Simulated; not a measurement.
# CePb3: the cost of one run

Computed, not measured: unnamed code, DFT, a composed functional ({exchange: {pbe: {weight: 1.0, kappa: 0.862, mu: 0.2157}}, correlation: pbe}), no spin polarisation, plane waves, PAW.

### 1 The system as given

The structure is cubic, space group Pm-3m (No. 221). The conventional cell has a = 4.848 Å, b = 4.848 Å, c = 4.848 Å, α = 90.00°, β = 90.00°, γ = 90.00°. Ce (site symmetry m-3m) is surrounded by 12 Pb at 3.43 Å. Around Pb (site symmetry 4/mmm) lie 4 Ce at 3.43 Å and 8 Pb at 3.43 Å.

The coordinates stand in the input below.

It is a restart: the density comes from an earlier run on this cell.

### 2 The calculation

Contents of input.yaml:

```yaml
crystal:
  lattice:
    - [4.8483714, 0.0, 0.0]
    - [0.0, 4.8483714, 0.0]
    - [0.0, 0.0, 4.8483714]
  atoms:
    - { symbol: Ce, position: [0.0, 0.0, 0.0] }
    - { symbol: Pb, position: [0.0, 0.5, 0.5] }
    - { symbol: Pb, position: [0.5, 0.0, 0.5] }
    - { symbol: Pb, position: [0.5, 0.5, 0.0] }
kpoints:
  mp_grid: { grid: [4, 4, 4], shift: [0.5, 0.5, 0.5] }
  band_path:
    path:
      - [0.0, 0.0, 0.0]
      - [0.0, 0.5, 0.0]
      - [0.5, 0.5, 0.0]
      - [0.0, 0.0, 0.0]
      - [0.5, 0.5, 0.5]
      - [0.0, 0.5, 0.0]
    npoints: 10
magnetization:
  spin_polarized: false
scf:
  occupations: { method: fermi_dirac }
  lower_state_search: "off"
  max_iter: 200
hamiltonian:
  pseudopotentials: { kind: paw }
  xc:
    exchange: { pbe: { weight: 1.0, kappa: 0.862, mu: 0.2157 } }
    correlation: pbe
basis:
  ecutwfc: 420
  fft_grid_basis: typed
output:
  forces: true
  stress: true
  eigenvalues: true
  bader: true
  populations: true
  elf: true
  write_potential: true
  volumetric_format: npy
  dos:
    e_range: [-12, 8]
    de: 0.05
    projected: { site_lists: { Ce: [Ce], Pb: [Pb] } }
checkpoint:
  read: saved_state
```

**Question.** How long does this run take on 1 thread of an Arm CPU, shared host, and how much memory does it need?

About 20 s, with a peak of 0.39 GiB.
